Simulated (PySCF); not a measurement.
**GaHClOF (SMILES [OH][Ga]([F])[Cl]) at 6 levels**

Wanted: a comparison of 6 runs (B3LYP/def2-SVPD, CAM-B3LYP/def2-SVPD, M06-2X/def2-SVPD, PBE0/def2-SVPD, TPSS/def2-SVPD, wB97M-V/def2-SVPD) of GaHClOF. 

Program for the calculation: PySCF 2.14.0.

1 further run of the same task is left out (set aside as unsound or not needed).

### 1 Starting point

GaHClOF has 5 atoms, charge 0, and is taken as a singlet. SMILES: `[OH][Ga]([F])[Cl]`. One bond was lengthened or shortened from a relaxed shape.

Bond lengths: O1–Ga2 1.761 Å, Ga2–F3 1.733 Å, Ga2–Cl4 2.115 Å, O1–H5 1.105 Å. Angles: O1–Ga2–F3 117.4°, O1–Ga2–Cl4 124.1°, F3–Ga2–Cl4 118.5°, Ga2–O1–H5 113.2°.

### 2 A single-point energy at B3LYP/def2-SVPD (run 1)

Input file calc.py:

```python
from pyscf import gto, dft

mol = gto.M(
    atom=[
    ('O', (-0.445812, -1.226626, 0.428133)),
    ('Ga', (-0.009712, 0.180274, -0.536467)),
    ('F', (-0.376212, 0.129974, -2.229067)),
    ('Cl', (0.925888, 1.909374, 0.243033)),
    ('H', (-0.182000, -1.121400, 1.495800)),
],
    charge=0,
    basis='def2-svpd',
    verbose=4,
    spin=0,
    max_memory=1860,
)

mf = dft.RKS(mol, xc='b3lyp')
mf.conv_tol = 1e-10
mf.grids.level = 5
mf.kernel()
if not mf.converged:
    mf = mf.newton().run(mf.mo_coeff, mf.mo_occ)

e_final = mf.e_tot
print('E(%s) = %.9f' % ('B3LYP', e_final))
```

On the command line:

```console
OMP_NUM_THREADS=1 python calc.py
```

Log:

```text
PySCF version 2.14.0

[... 77 lines left out ...]
converged SCF energy = -2560.39207359802
E(B3LYP) = -2560.392073598
```

Wall time 24 s (1 thread of Arm Neoverse V2, shared host); peak memory 0.67 GiB.

### 3 The energy at CAM-B3LYP/def2-SVPD (run 2)

Input file input.py:

```python
from pyscf import gto, dft

system = gto.M(
    atom='''
O     -0.842463    -2.317987     0.809054
Ga    -0.018353     0.340668    -1.013776
F     -0.710938     0.245615    -4.212326
Cl     1.749675     3.608194     0.459266
H     -0.343930    -2.119139     2.826652
''',
    unit='bohr',
    spin=0,
    charge=0,
    max_memory=1860,
    basis='def2-svpd',
    verbose=3,
)

mf = dft.RKS(system, xc='cam-b3lyp')
mf.conv_tol = 1e-10
mf.grids.level = 5
mf.kernel()
if not mf.converged:
    mf = mf.newton().run(mf.mo_coeff, mf.mo_occ)

e_final = mf.e_tot
print('E = %.10f Eh' % e_final)
```

On the command line:

```console
OMP_NUM_THREADS=1 python input.py
```

Log:

```text
converged SCF energy = -2560.4179737445
E = -2560.4179737445 Eh
```

Wall time 35 s (1 thread of Arm Neoverse V2, shared host); peak memory 0.67 GiB.

Runs 3 to 5 aren't shown in full; the table further down has their settings and results.

### 4 The energy at wB97M-V/def2-SVPD (run 6)

Input file run.py:

```python
from pyscf import gto, dft

system = gto.M(
    atom='''
O     -0.445812    -1.226626     0.428133
Ga    -0.009712     0.180274    -0.536467
F     -0.376212     0.129974    -2.229067
Cl     0.925888     1.909374     0.243033
H     -0.182000    -1.121400     1.495800
''',
    charge=0,
    max_memory=1860,
    basis='def2-svpd',
    verbose=3,
    spin=0,
)

mf = dft.RKS(system, xc='wb97m-v')
mf.conv_tol = 1e-10
mf.nlcgrids.level = 1
mf.grids.level = 5
mf.kernel()
if not mf.converged:
    mf = mf.newton().run(mf.mo_coeff, mf.mo_occ)

etot = mf.e_tot
print('Final energy', etot)
```

On the command line:

```console
OMP_NUM_THREADS=1 python run.py
```

Log:

```text
converged SCF energy = -2560.1664420191
Final energy -2560.166442019098
```

Wall time 95 s (1 thread of Arm Neoverse V2, shared host); peak memory 0.69 GiB.

### 5 All runs side by side

```
run                level  nlc grid   energy (Eh)  dipole moment (D)  HOMO energy (eV)  LUMO energy (eV)  wall time
  1      B3LYP/def2-SVPD         –  -2560.392074               2.45             -9.47             -2.34       24 s
  2  CAM-B3LYP/def2-SVPD         –  -2560.417974               2.49            -11.17             -1.14       35 s
  3     M06-2X/def2-SVPD         –  -2560.259521               2.48            -11.18             -1.22       48 s
  4       PBE0/def2-SVPD         –  -2559.751704               2.44             -9.76             -1.98       23 s
  5       TPSS/def2-SVPD         –  -2560.359305               2.31             -8.23             -2.75       51 s
  6    wB97M-V/def2-SVPD         1  -2560.166442               2.44            -12.09             -0.42       95 s
```

### 6 Outcome

| quantity | value |
| --- | --- |
| run 6: total energy | -2560.16644 Eh |
| run 6: dipole moment | 2.44 D |
| run 6: HOMO energy | -12.09 eV |
| run 6: LUMO energy | -0.42 eV |
| run 6: HOMO–LUMO gap | 11.67 eV |

The dipole moment (its size) runs from 2.31 D (TPSS/def2-SVPD) to 2.49 D (CAM-B3LYP/def2-SVPD). The HOMO–LUMO gap runs from 5.48 eV (TPSS/def2-SVPD) to 11.67 eV (wB97M-V/def2-SVPD). Totals of different functionals can't be ranked against each other. All runs together took 4.6 min, the longest 95 s.
